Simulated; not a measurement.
**Ba3Y: which structure is lowest**

Aim: relax 2 candidate structures of Ba3Y by the same steps and rank them by energy.

Computed with an electronic-structure code (DFT PBE, scalar-relativistic, plane waves, PAW, unless a step's input says otherwise).

### Step 1. The system as given

It takes space group P6/mmm (No. 191, hexagonal). Conventional cell: a = 6.154 Å, b = 6.154 Å, c = 6.495 Å, α = 90.00°, β = 90.00°, γ = 120.00°. Ba (site symmetry 6/mmm) has 2 Y at 3.25 Å as nearest neighbours. Ba (site symmetry -6m2) is surrounded by 3 Ba at 3.55 Å and 3 Y at 3.55 Å. Y (site symmetry 6/mmm) is surrounded by 8 Ba at 3.25 to 3.55 Å.

As a file:

```
CELL_PARAMETERS angstrom
6.15379 0.00000 0.00000
-3.07689 5.32933 0.00000
0.00000 0.00000 6.49468
ATOMIC_POSITIONS crystal
Ba 0.00000 0.00000 0.50000
Ba 0.33333 0.66667 0.00000
Ba 0.66667 0.33333 0.00000
Y 0.00000 0.00000 0.00000
```

This is candidate A: Li3N type (P6/mmm, No. 191).

### Step 2. Quick check of gap, pressure and forces (candidate A)

Input file input.yaml:

```yaml
crystal:
  lattice:
    - [6.1537852527, 0.0, 0.0]
    - [-3.0768926264, 5.3293343584, 0.0]
    - [0.0, 0.0, 6.4946817494]
  atoms:
    - { symbol: Ba, position: [0.0, 0.0, 0.5] }
    - { symbol: Ba, position: [0.3333333333, 0.6666666667, 0.0] }
    - { symbol: Ba, position: [0.6666666667, 0.3333333333, 0.0] }
    - { symbol: "Y", position: [0.0, 0.0, 0.0] }
basis:
  ecutwfc: 420
kpoints:
  mp_grid: { grid: [3, 3, 4] }
hamiltonian:
  xc: pbe
scf:
  occupations: { method: gaussian, width: 0.1 }
  lower_state_search: "off"
output:
  forces: true
  stress: true
  eigenvalues: true
```

Started as:

```bash
> dft run input.yaml --threads 1 --pin off --max-ram 2560MiB --backend cpu --events-out ev --progress --plain --runs-dir out
```

The log of the run, shortened:

```text
[...]
SCF converged after 8 iterations
Free energy (F): -21694.600725 eV
[...]
E sigma→0 (E₀):  -21694.575792 eV
Entropy (-TS):   -0.049866 eV (-12.466 meV/atom)
Fermi energy:    6.354222 eV
[...]
--- Forces (eV/Å), atoms counted from 1 ---
  atom   1  Ba     0.00000000     0.00000000     0.00000000
  atom   2  Ba    -0.00000000     0.00000000     0.00000000
  atom   3  Ba     0.00000000    -0.00000000     0.00000000
  atom   4  Y      0.00000000    -0.00000000     0.00000000
[...]
--- Stress (GPa, compression-positive) ---
        2.216004       0.000000       0.000000
        0.000000       2.216004       0.000000
        0.000000       0.000000       1.884908
  P = ⅓ Tr σ = 2.1056 GPa (21.056 kbar)
--- Band table (eV; the first three rows and the last of 9) ---
  k-point 0: bands = ["-36.2874", "-22.1556", "-21.9611", "-21.6768", "-16.4074", "-16.3722", "-16.3722", "-7.7237", "-7.7237", "-7.4430", "-7.3280", "-7.3280", "-7.1378", "-6.8361", "-6.6554", "-6.6554", "3.6491", "5.9699", "6.1202", "6.1202", "6.4642", "7.4279", "7.4279", "7.6139", "7.6139"]
[...]
```

Run time: 7.4 s. Hardware: 1 thread of Intel Xeon Platinum 8259CL at 2.50GHz (Skylake/Cascade Lake), shared host; peak memory 0.48 GiB.

The probe gives pressure 2.1 GPa, largest force 0.00 eV/Å, gap on this mesh none (metal). The gap decides the next run's mesh: 12×12×8 points.

### Step 3. The relaxation (candidate A)

Changes to input.yaml since step 2:

```diff
@@ -13,3 +13,3 @@
 kpoints:
-  mp_grid: { grid: [3, 3, 4] }
+  mp_grid: { grid: [12, 12, 8] }
 hamiltonian:
@@ -18,3 +18,2 @@
   occupations: { method: gaussian, width: 0.1 }
-  lower_state_search: "off"
 output:
@@ -23 +22,6 @@
   eigenvalues: true
+relax:
+  adjacent_minimum: "off"
+  f_tol: 0.01
+  max_steps: 80
+  cell: { stress_tol: 0.05 }
```

Started as:

```bash
> dft run input.yaml --threads 1 --pin off --max-ram 2560MiB --backend cpu --events-out ev --progress --plain --runs-dir out
```

The log of the run:

```text
Warning: RAYON_NUM_THREADS=1 ignored (pool sized by the plan → 1); use --threads N
Engine: dft, x86_64-unknown-linux-gnu
Pseudopotentials: kind: paw
Pseudopotential: Ba, paw, valence charge 10, recommended cutoff 420 eV (normal), Ba.paw
Pseudopotential: Y, paw, valence charge 11, recommended cutoff 420 eV (normal), Y.paw
Functional definition: PBE
  parameter kappa = 0.804
  parameter beta = 0.06672455060314922
  exchange = pbe_x(kappa = kappa, mu = beta*pi^2/3)
  correlation = pbe_c(beta = beta)
Crystal: 4 atoms, lattice volume = 212.997 Å³
Basis set: ecut = 420 eV, 4131 PW (Γ), exchange–correlation on 90×90×90 points (8 copies of the dense FFT grid, shifted against one another)
Bands: 25, of which v1, the nominal top of the filled ones, is band 21 counted from 1 (20 counted from 0)
Symmetry: 24 space group operations
Space group: P6/mmm (ITA 191), of the structure as read, at distance tolerance 6.0e-5 Å
k-points: 95 of 1152
Non-local potential: Ba, projectors of the file, l = 0: 3, l = 1: 2, l = 2: 2, l = 3: 2
Non-local potential: Y, projectors of the file, l = 0: 3, l = 1: 2, l = 2: 2, l = 3: 1
PAW form: soft (Blöchl's): semilocal exchange-correlation on the pseudo side does not see the compensation charge
PAW one-centre angular grid: Ba, 194 points (default); XC on 64 Gauss nodes
PAW one-centre angular grid: Y, 590 points (default); XC on 64 Gauss nodes
Initial density: superposition of atomic densities (neutral atoms: chi_scale 0, normalization atom), corrected by the library's trained network
Initial wavefunctions: pseudopotential atomic-orbital guess
Functional: x = pbe(κ = 0.804, μ = 0.2195149727645171), c = pbe(β = 0.06672455060314922)
SCF iter   1: F=—  HF=-21694.539934 eV  |F-HF|=—  |Δ(HF+E_count)|=         —  Δρ=2.90e-3  dr2=2.34e-2  ethr=1.77e-3  ⟨swp⟩=7.5  Hψ=12330  notcnv=0
preconditioner: auto → Kerker (q_TF=auto, 2.073 Å⁻¹)  [metal: Δε(μ)=0.007 eV  Ē_g=1.308 eV  σ=0.100 eV  W_gap=0.04  n_scr=28 (ndim 8)  ℏωp=7.6 eV  f_vac=0.000  D(μ)=8.39/eV (n_scr^D=70)]
SCF iter   2: F=—  HF=-21694.540980 eV  |F-HF|=—  |Δ(HF+E_count)|=   1.05e-3  Δρ=1.69e-3  dr2=7.13e-3  ethr=5.70e-5  ⟨swp⟩=1.9  Hψ=3696  notcnv=0
SCF iter   3: F=—  HF=-21694.541791 eV  |F-HF|=—  |Δ(HF+E_count)|=   8.11e-4  Δρ=4.52e-4  dr2=8.05e-4  ethr=1.74e-5  ⟨swp⟩=2.5  Hψ=3518  notcnv=0
SCF iter   4: F=—  HF=-21694.542003 eV  |F-HF|=—  |Δ(HF+E_count)|=   2.12e-4  Δρ=1.42e-4  dr2=1.78e-4  ethr=1.96e-6  ⟨swp⟩=2.1  Hψ=3540  notcnv=0
SCF iter   5: F=—  HF=-21694.542028 eV  |F-HF|=—  |Δ(HF+E_count)|=   2.50e-5  Δρ=6.05e-5  dr2=3.38e-5  ethr=4.33e-7  ⟨swp⟩=2.0  Hψ=3159  notcnv=0
SCF iter   6: F=—  HF=-21694.542058 eV  |F-HF|=—  |Δ(HF+E_count)|=   2.99e-5  Δρ=1.88e-5  dr2=2.96e-6  ethr=8.25e-8  ⟨swp⟩=2.0  Hψ=2845  notcnv=0
SCF iter   7: F=—  HF=-21694.542058 eV  |F-HF|=—  |Δ(HF+E_count)|=   1.58e-7  Δρ=4.50e-6  dr2=1.57e-7  ethr=7.22e-9  ⟨swp⟩=2.0  Hψ=2758  notcnv=0
SCF iter   8: F=-21694.542058 eV  HF=-21694.542058 eV  |F-HF|=3.40e-9  |Δ(HF+E_count)|=   8.36e-9  Δρ=1.34e-6  dr2=7.41e-9  ethr=2.44e-10  ⟨swp⟩=6.2  Hψ=11153  notcnv=0
SCF 1 converged in 8 iterations: F = -21694.542058 eV  dr2 = 7.41e-9
relax step   1: F+E_penalty+E_count = -21694.54205754 eV  Δ(F+E_penalty+E_count) = +0.000e0 eV  max|allowed force component| = 1.041e-17 eV/Å  Δτ_max = 0.0000 Å  P = +2.465 GPa  Ω = 212.997 Å³  (8 SCF iters, dr2 threshold 1.00e-7 eV, accepted)
Crystal: 4 atoms, lattice volume = 233.204 Å³
Basis set: ecut = 420 eV, 4583 PW (Γ), exchange–correlation on 90×90×90 points (8 copies of the dense FFT grid, shifted against one another)
Initial density: handed on by an earlier stage of this run
Initial wavefunctions: those handed on with the density
iter 1 solved again at ethr=4.49e-4 eV; its pass at ethr=3.10e-3 eV (dr2=1.84e-1 eV) is discarded
SCF iter   1: F=—  HF=-21694.818065 eV  |F-HF|=—  |Δ(HF+E_count)|=         —  Δρ=3.65e-3  dr2=1.89e-1  ethr=4.49e-4  ⟨swp⟩=1.3  Hψ=14521  notcnv=0
preconditioner: auto → Kerker (q_TF=auto, 2.042 Å⁻¹)  [metal: Δε(μ)=0.006 eV  Ē_g=1.269 eV  σ=0.100 eV  W_gap=0.03  n_scr=28 (ndim 8)  ℏωp=7.3 eV  f_vac=0.004  D(μ)=9.49/eV (n_scr^D=70)]
SCF iter   2: F=—  HF=-21694.796307 eV  |F-HF|=—  |Δ(HF+E_count)|=   2.18e-2  Δρ=2.05e-3  dr2=6.17e-2  ethr=4.49e-4  ⟨swp⟩=1.5  Hψ=2674  notcnv=0
SCF iter   3: F=—  HF=-21694.786787 eV  |F-HF|=—  |Δ(HF+E_count)|=   9.52e-3  Δρ=5.49e-4  dr2=3.50e-3  ethr=1.50e-4  ⟨swp⟩=2.0  Hψ=3298  notcnv=0
SCF iter   4: F=—  HF=-21694.786507 eV  |F-HF|=—  |Δ(HF+E_count)|=   2.80e-4  Δρ=2.36e-4  dr2=6.21e-4  ethr=8.55e-6  ⟨swp⟩=2.1  Hψ=3426  notcnv=0
SCF iter   5: F=—  HF=-21694.786532 eV  |F-HF|=—  |Δ(HF+E_count)|=   2.45e-5  Δρ=8.32e-5  dr2=3.63e-5  ethr=1.51e-6  ⟨swp⟩=2.0  Hψ=3506  notcnv=0
SCF iter   6: F=—  HF=-21694.786584 eV  |F-HF|=—  |Δ(HF+E_count)|=   5.27e-5  Δρ=2.48e-5  dr2=2.62e-6  ethr=8.85e-8  ⟨swp⟩=2.0  Hψ=3488  notcnv=0
SCF iter   7: F=-21694.786587 eV  HF=-21694.786587 eV  |F-HF|=1.85e-7  |Δ(HF+E_count)|=   2.92e-6  Δρ=6.15e-6  dr2=1.32e-7  ethr=9.76e-10  ⟨swp⟩=9.5  Hψ=15396  notcnv=0
SCF 2 converged in 7 iterations: F = -21694.786587 eV  dr2 = 1.32e-7
relax step   2: F+E_penalty+E_count = -21694.78658742 eV  Δ(F+E_penalty+E_count) = -2.445e-1 eV  max|allowed force component| = 1.850e-17 eV/Å  Δτ_max = 0.0000 Å  P = +1.316 GPa  Ω = 233.204 Å³  energy of the carried Pulay correction = -1.675e-4 eV  (7 SCF iters, dr2 threshold 4.00e-7 eV, accepted)
Crystal: 4 atoms, lattice volume = 261.578 Å³
Basis set: ecut = 420 eV, 5099 PW (Γ), exchange–correlation on 90×90×90 points (8 copies of the dense FFT grid, shifted against one another)
iter 1 solved again at ethr=4.78e-4 eV; its pass at ethr=3.10e-3 eV (dr2=1.96e-1 eV) is discarded
SCF iter   1: F=—  HF=-21694.950846 eV  |F-HF|=—  |Δ(HF+E_count)|=         —  Δρ=3.52e-3  dr2=2.01e-1  ethr=4.78e-4  ⟨swp⟩=2.1  Hψ=15887  notcnv=0
preconditioner: auto → LDOS  [metal: Δε(μ)=0.002 eV  Ē_g=1.226 eV  σ=0.100 eV  W_gap=0.01  n_scr=28 (ndim 8)  ℏωp=6.9 eV  f_vac=0.025  D(μ)=11.78/eV (n_scr^D=96)  β→1.0]
SCF iter   2: F=—  HF=-21694.922924 eV  |F-HF|=—  |Δ(HF+E_count)|=   2.79e-2  Δρ=1.81e-3  dr2=4.35e-2  ethr=4.78e-4  ⟨swp⟩=3.1  Hψ=3641  notcnv=0
preconditioner: auto → Kerker (q_TF=auto, 2.003 Å⁻¹)  [metal: Δε(μ)=0.002 eV  Ē_g=1.227 eV  σ=0.100 eV  W_gap=0.01  n_scr=28 (ndim 8)  ℏωp=6.9 eV  f_vac=0.007  D(μ)=12.14/eV (n_scr^D=108)  β→0.5]
SCF iter   3: F=—  HF=-21694.918386 eV  |F-HF|=—  |Δ(HF+E_count)|=   4.54e-3  Δρ=7.89e-4  dr2=2.26e-3  ethr=1.06e-4  ⟨swp⟩=2.0  Hψ=3242  notcnv=0
SCF iter   4: F=—  HF=-21694.919011 eV  |F-HF|=—  |Δ(HF+E_count)|=   6.25e-4  Δρ=3.18e-4  dr2=6.64e-4  ethr=5.50e-6  ⟨swp⟩=2.1  Hψ=4027  notcnv=0
SCF iter   5: F=—  HF=-21694.919045 eV  |F-HF|=—  |Δ(HF+E_count)|=   3.38e-5  Δρ=7.98e-5  dr2=4.17e-5  ethr=1.62e-6  ⟨swp⟩=2.4  Hψ=3812  notcnv=0
SCF iter   6: F=—  HF=-21694.919100 eV  |F-HF|=—  |Δ(HF+E_count)|=   5.51e-5  Δρ=2.81e-5  dr2=4.81e-6  ethr=1.02e-7  ⟨swp⟩=2.4  Hψ=4455  notcnv=0
SCF iter   7: F=-21694.919103 eV  HF=-21694.919103 eV  |F-HF|=3.62e-7  |Δ(HF+E_count)|=   2.85e-6  Δρ=8.29e-6  dr2=3.23e-7  ethr=9.76e-10  ⟨swp⟩=8.9  Hψ=17523  notcnv=0
SCF 3 converged in 7 iterations: F = -21694.919103 eV  dr2 = 3.23e-7
relax step   3: F+E_penalty+E_count = -21694.91910308 eV  Δ(F+E_penalty+E_count) = -1.325e-1 eV  max|allowed force component| = 2.197e-17 eV/Å  Δτ_max = 0.0000 Å  P = +0.240 GPa  Ω = 261.578 Å³  energy of the carried Pulay correction = -3.790e-4 eV  (7 SCF iters, dr2 threshold 4.00e-7 eV, accepted)
Crystal: 4 atoms, lattice volume = 268.989 Å³
Basis set: ecut = 420 eV, 5327 PW (Γ), exchange–correlation on 90×90×90 points (8 copies of the dense FFT grid, shifted against one another)
iter 1 solved again at ethr=2.13e-5 eV; its pass at ethr=3.10e-3 eV (dr2=8.73e-3 eV) is discarded
SCF iter   1: F=—  HF=-21694.926470 eV  |F-HF|=—  |Δ(HF+E_count)|=         —  Δρ=7.60e-4  dr2=9.14e-3  ethr=2.13e-5  ⟨swp⟩=2.3  Hψ=16278  notcnv=0
preconditioner: auto → Kerker (q_TF=auto, 1.994 Å⁻¹)  [metal: Δε(μ)=0.000 eV  Ē_g=1.214 eV  σ=0.100 eV  W_gap=0.00  n_scr=28 (ndim 8)  ℏωp=6.8 eV  f_vac=0.003  D(μ)=12.78/eV (n_scr^D=120)]
SCF iter   2: F=—  HF=-21694.925567 eV  |F-HF|=—  |Δ(HF+E_count)|=   9.03e-4  Δρ=4.54e-4  dr2=3.57e-3  ethr=2.13e-5  ⟨swp⟩=1.7  Hψ=2491  notcnv=0
SCF iter   3: F=—  HF=-21694.925231 eV  |F-HF|=—  |Δ(HF+E_count)|=   3.36e-4  Δρ=1.68e-4  dr2=3.04e-4  ethr=8.70e-6  ⟨swp⟩=2.0  Hψ=2840  notcnv=0
SCF iter   4: F=—  HF=-21694.925274 eV  |F-HF|=—  |Δ(HF+E_count)|=   4.28e-5  Δρ=1.51e-4  dr2=3.48e-4  ethr=7.42e-7  ⟨swp⟩=2.3  Hψ=4351  notcnv=0
SCF iter   5: F=—  HF=-21694.925222 eV  |F-HF|=—  |Δ(HF+E_count)|=   5.18e-5  Δρ=5.25e-5  dr2=2.43e-5  ethr=7.42e-7  ⟨swp⟩=2.0  Hψ=3120  notcnv=0
SCF iter   6: F=—  HF=-21694.925283 eV  |F-HF|=—  |Δ(HF+E_count)|=   6.09e-5  Δρ=1.69e-5  dr2=1.23e-6  ethr=5.92e-8  ⟨swp⟩=2.2  Hψ=4405  notcnv=0
SCF iter   7: F=—  HF=-21694.925284 eV  |F-HF|=—  |Δ(HF+E_count)|=   6.86e-7  Δρ=7.26e-6  dr2=3.58e-7  ethr=3.00e-9  ⟨swp⟩=2.3  Hψ=4697  notcnv=0
SCF iter   8: F=-21694.925284 eV  HF=-21694.925284 eV  |F-HF|=2.40e-8  |Δ(HF+E_count)|=   1.63e-7  Δρ=1.82e-6  dr2=1.76e-8  ethr=3.76e-10  ⟨swp⟩=9.1  Hψ=13848  notcnv=0
SCF 4 converged in 8 iterations: F = -21694.925284 eV  dr2 = 1.76e-8
relax step   4: F+E_penalty+E_count = -21694.92528395 eV  Δ(F+E_penalty+E_count) = -6.181e-3 eV  max|allowed force component| = 2.313e-17 eV/Å  Δτ_max = 0.0000 Å  P = +0.030 GPa  Ω = 268.989 Å³  energy of the carried Pulay correction = -4.303e-4 eV  (8 SCF iters, dr2 threshold 1.54e-7 eV, accepted)
Crystal: 4 atoms, lattice volume = 270.149 Å³
Basis set: ecut = 420 eV, 5339 PW (Γ), exchange–correlation on 90×90×90 points (8 copies of the dense FFT grid, shifted against one another)
iter 1 solved again at ethr=1.97e-6 eV; its pass at ethr=3.10e-3 eV (dr2=8.06e-4 eV) is discarded
SCF iter   1: F=—  HF=-21694.925592 eV  |F-HF|=—  |Δ(HF+E_count)|=         —  Δρ=2.93e-4  dr2=9.91e-4  ethr=1.97e-6  ⟨swp⟩=3.1  Hψ=16503  notcnv=0
preconditioner: auto → Kerker (q_TF=auto, 1.993 Å⁻¹)  [metal: Δε(μ)=0.001 eV  Ē_g=1.213 eV  σ=0.100 eV  W_gap=0.01  n_scr=28 (ndim 8)  ℏωp=6.8 eV  f_vac=0.001  D(μ)=13.01/eV (n_scr^D=120)]
SCF iter   2: F=—  HF=-21694.925454 eV  |F-HF|=—  |Δ(HF+E_count)|=   1.38e-4  Δρ=1.32e-4  dr2=1.95e-4  ethr=1.97e-6  ⟨swp⟩=2.0  Hψ=2836  notcnv=0
SCF iter   3: F=—  HF=-21694.925434 eV  |F-HF|=—  |Δ(HF+E_count)|=   2.02e-5  Δρ=3.57e-5  dr2=1.46e-5  ethr=4.76e-7  ⟨swp⟩=2.0  Hψ=3572  notcnv=0
SCF iter   4: F=—  HF=-21694.925467 eV  |F-HF|=—  |Δ(HF+E_count)|=   3.23e-5  Δρ=1.75e-5  dr2=5.21e-6  ethr=3.55e-8  ⟨swp⟩=2.0  Hψ=4300  notcnv=0
SCF iter   5: F=—  HF=-21694.925498 eV  |F-HF|=—  |Δ(HF+E_count)|=   3.14e-5  Δρ=9.38e-6  dr2=7.97e-7  ethr=1.27e-8  ⟨swp⟩=2.0  Hψ=3058  notcnv=0
SCF iter   6: F=—  HF=-21694.925498 eV  |F-HF|=—  |Δ(HF+E_count)|=   5.50e-9  Δρ=2.64e-6  dr2=5.43e-8  ethr=1.94e-9  ⟨swp⟩=2.1  Hψ=3858  notcnv=0
SCF iter   7: F=-21694.925498 eV  HF=-21694.925498 eV  |F-HF|=1.09e-9  |Δ(HF+E_count)|=   3.59e-8  Δρ=9.09e-7  dr2=5.28e-9  ethr=2.55e-11  ⟨swp⟩=8.1  Hψ=13902  notcnv=0
SCF 5 converged in 7 iterations: F = -21694.925498 eV  dr2 = 5.28e-9
relax step   5: F+E_penalty+E_count = -21694.92549795 eV  Δ(F+E_penalty+E_count) = -2.140e-4 eV  max|allowed force component| = 3.238e-17 eV/Å  Δτ_max = 0.0000 Å  P = +0.008 GPa  Ω = 270.149 Å³  energy of the carried Pulay correction = -4.384e-4 eV  (7 SCF iters, dr2 threshold 1.05e-8 eV, accepted)
Basis set: ecut = 420 eV, 5339 PW (Γ), exchange–correlation on 90×90×96 points (8 copies of the dense FFT grid, shifted against one another)
Initial wavefunctions: pseudopotential atomic-orbital guess (no wavefunctions were taken with the density)
iter 1 solved again at ethr=6.84e-7 eV; its pass at ethr=3.10e-3 eV (dr2=2.81e-4 eV) is discarded
SCF iter   1: F=—  HF=-21694.926984 eV  |F-HF|=—  |Δ(HF+E_count)|=         —  Δρ=6.56e-5  dr2=1.42e-6  ethr=6.84e-7  ⟨swp⟩=4.4  Hψ=20304  notcnv=0
preconditioner: auto → Kerker (q_TF=auto, 1.993 Å⁻¹)  [metal: Δε(μ)=0.002 eV  Ē_g=1.212 eV  σ=0.100 eV  W_gap=0.01  n_scr=28 (ndim 8)  ℏωp=6.8 eV  f_vac=0.000  D(μ)=12.97/eV (n_scr^D=120)]
SCF iter   2: F=—  HF=-21694.926980 eV  |F-HF|=—  |Δ(HF+E_count)|=   4.24e-6  Δρ=3.50e-5  dr2=4.04e-7  ethr=3.46e-9  ⟨swp⟩=2.9  Hψ=4605  notcnv=0
SCF iter   3: F=—  HF=-21694.926984 eV  |F-HF|=—  |Δ(HF+E_count)|=   4.16e-6  Δρ=9.96e-7  dr2=5.45e-9  ethr=9.85e-10  ⟨swp⟩=2.0  Hψ=4262  notcnv=0
SCF iter   4: F=—  HF=-21694.926984 eV  |F-HF|=—  |Δ(HF+E_count)|=   1.95e-9  Δρ=5.41e-7  dr2=2.09e-9  ethr=1.33e-11  ⟨swp⟩=1.8  Hψ=3138  notcnv=0
SCF iter   5: F=—  HF=-21694.926984 eV  |F-HF|=—  |Δ(HF+E_count)|=  4.18e-10  Δρ=1.50e-7  dr2=2.87e-10  ethr=5.09e-12  ⟨swp⟩=2.0  Hψ=2783  notcnv=0
SCF iter   6: F=-21694.926984 eV  HF=-21694.926984 eV  |F-HF|=7.28e-12  |Δ(HF+E_count)|=    0.00e0  Δρ=4.49e-8  dr2=1.57e-11  ethr=1.00e-12  ⟨swp⟩=5.7  Hψ=10857  notcnv=0
SCF 6 converged in 6 iterations: F = -21694.926984 eV  dr2 = 1.57e-11
relax step   6: F+E_penalty+E_count = -21694.92698434 eV  Δ(F+E_penalty+E_count) = -1.486e-3 eV  max|allowed force component| = 3.238e-17 eV/Å  Δτ_max = 0.0000 Å  P = +0.019 GPa  Ω = 270.149 Å³  stress off target by 2.76e-2 GPa  SCF on the basis re-selected at this cell (its energy is not comparable with the rows above)  (6 SCF iters)
basis re-selected at this cell: Δ(F+E_penalty+E_count) = -1.486e-3 eV, ΔP = +0.012 GPa vs the last step (what re-selecting the basis moved, of the pressure what is left beyond the Pulay correction that the steps carried, after the strain that the cell walked since its last selection, with what the two solves' SCF thresholds leave and, on support functions, any second-order correction that the steps lacked; it is no measure of the basis error at this ecutwfc). The dense FFT grid was sized anew with the basis: this SCF ran on 45×45×48 points, the steps before it on 45×45×45, so part of this shift can come from that change (see relax.cell in the input reference). This SCF's stress stands 2.76e-2 GPa from its target on what of the cell is left free (relax.cell.stress_tol is 5.00e-2 GPa) and its largest allowed force component is 3.24e-17 eV/Å (relax.f_tol is 1.00e-2 eV/Å): within both
SCF converged after 6 iterations
Free energy (F): -21694.926984 eV
Harris-Foulkes:  -21694.926984 eV  (|F-HF|=7.28e-12)
Internal energy: -21694.862135 eV  (E = F + TS)
E sigma→0 (E₀):  -21694.894560 eV
Entropy (-TS):   -0.064849 eV (-16.212 meV/atom)
Fermi energy:    4.582787 eV
--- Per-component energies (eV) ---
  E_band       = -464.558715
  E_kinetic    = 804.903773
  E_local      = -2480.800360  (includes V_loc(G=0)·N_el)
  E_nonlocal   = 222.425962
  E_hartree    = 873.984062
  E_xc         = -671.597619
  E_vxc        = -598.263334  (∫ρ·V_xc dr)
  E_paw        = -18503.093001  (= ΣΔE_a)
  E_vpaw       = -160.792892  (= ΣTr[D̂ρ^β])
  E_aug_tail   = -0.000002  (compensation charges beyond the density's cutoff)
  E_ewald      = -1940.684950
  E_smearing   = -0.064849  (= −TS)
  E_closure    = 0.000000  (closes the sum)
  Σ components = -21694.926984   (vs F -21694.926984, Δ=0.00e0)
--- Forces (eV/Å), atoms counted from 1 ---
  atom   1  Ba     0.00000000     0.00000000     0.00000000
  atom   2  Ba    -0.00000000     0.00000000     0.00000000
  atom   3  Ba     0.00000000    -0.00000000     0.00000000
  atom   4  Y      0.00000000     0.00000000     0.00000000
  max |Σ_I F_I| component: 9.25e-18 eV/Å
--- Stress (GPa, compression-positive) ---
        0.027551       0.000000       0.000000
       -0.000000       0.027551       0.000000
        0.000000       0.000000       0.002762
  P = ⅓ Tr σ = 0.0193 GPa (0.193 kbar)
--- Band table (eV; the first three rows and the last of 95) ---
  k-point 0: bands = ["-38.5891", "-24.2230", "-24.0263", "-23.9127", "-18.6155", "-18.5895", "-18.5895", "-9.4901", "-9.4901", "-9.4147", "-9.3954", "-9.3954", "-9.2304", "-9.0857", "-8.9333", "-8.9333", "1.8381", "4.3699", "4.5904", "4.5904", "4.6086", "5.1957", "5.1957", "5.5209", "5.5209"]
  k-point 1: bands = ["-38.5891", "-24.2233", "-24.0263", "-23.9127", "-18.6136", "-18.5895", "-18.5895", "-9.4901", "-9.4901", "-9.4213", "-9.3954", "-9.3954", "-9.2327", "-9.0859", "-8.9335", "-8.9335", "1.8970", "4.3011", "4.6237", "4.6237", "4.7196", "5.1977", "5.1977", "5.4836", "5.4836"]
  k-point 2: bands = ["-38.5891", "-24.2242", "-24.0263", "-23.9127", "-18.6092", "-18.5895", "-18.5895", "-9.4900", "-9.4900", "-9.4376", "-9.3955", "-9.3955", "-9.2375", "-9.0862", "-8.9339", "-8.9339", "2.0524", "4.1175", "4.7093", "4.7093", "5.0457", "5.2037", "5.2037", "5.3963", "5.3963"]
  k-point 94: bands = ["-38.5891", "-24.2253", "-23.9704", "-23.9704", "-18.6029", "-18.5883", "-18.5883", "-9.5864", "-9.4448", "-9.4018", "-9.4018", "-9.2149", "-9.2149", "-9.1619", "-9.1619", "-8.8487", "3.4055", "4.0883", "4.0883", "4.1285", "4.5857", "4.5857", "5.0825", "5.0825", "5.9164"]
--- Relaxed structure (5 steps of the walk, 5 accepted, 1 SCFs on fresh bases) ---
  F+E_penalty+E_count = -21694.92698434 eV   max|allowed force component| = 3.238e-17 eV/Å   (the final SCF, on the basis selected at the relaxed cell)
  cell:  # Å, volume = 270.1488 Å³
    - [6.6971767224439755, 3.141661220259344e-11, 0.0]
    - [-3.3485883612491953, 5.799925175254579, 0.0]
    - [0.0, 0.0, 6.954867932221175]
  atoms:
    - { symbol: Ba, position: [-5.158921627477458e-36, 2.0704224764276675e-36, 0.4999999999999999] }
    - { symbol: Ba, position: [0.3333333333333332, 0.6666666666666666, 0.0] }
    - { symbol: Ba, position: [0.6666666666666666, 0.3333333333333332, 0.0] }
    - { symbol: Y, position: [-3.007058913196065e-35, -2.42804090412521e-35, 0.0] }
```

It took 4.9 min on 1 thread of Intel Xeon Platinum 8259CL at 2.50GHz (Skylake/Cascade Lake), shared host; peak memory 0.82 GiB.

The steps of the relaxation:

```csv
step,E - E(step 1) (eV/cell),largest force component (eV/Å),pressure (GPa),volume (Å³)
1,0.0000,0.0000,2.47,213.00
2,-0.2445,0.0000,1.32,233.20
3,-0.3770,0.0000,0.24,261.58
4,-0.3832,0.0000,0.03,268.99
5,-0.3834,0.0000,0.01,270.15
6,-0.3849,0.0000,0.02,270.15
```

Step 1 is the start. Step 6 repeats the geometry before it on a plane-wave basis chosen anew for that cell, so its energy need not be comparable with the rows above.

|  | before | after | change |
| --- | --- | --- | --- |
| a (Å) | 6.154 | 6.697 | +8.8 % |
| b (Å) | 6.154 | 6.697 | +8.8 % |
| c (Å) | 6.495 | 6.955 | +7.1 % |
| volume (Å³/atom) | 53.25 | 67.54 | +26.8 % |
| shortest distance (Å) | 3.247 | 3.477 | +7.1 % |
| space group (0.01 Å) | P6/mmm | P6/mmm | same |

Forces and stress were held to the start's 24 operations: a distortion of lower symmetry was not tested.

[end of part 1 of 4]
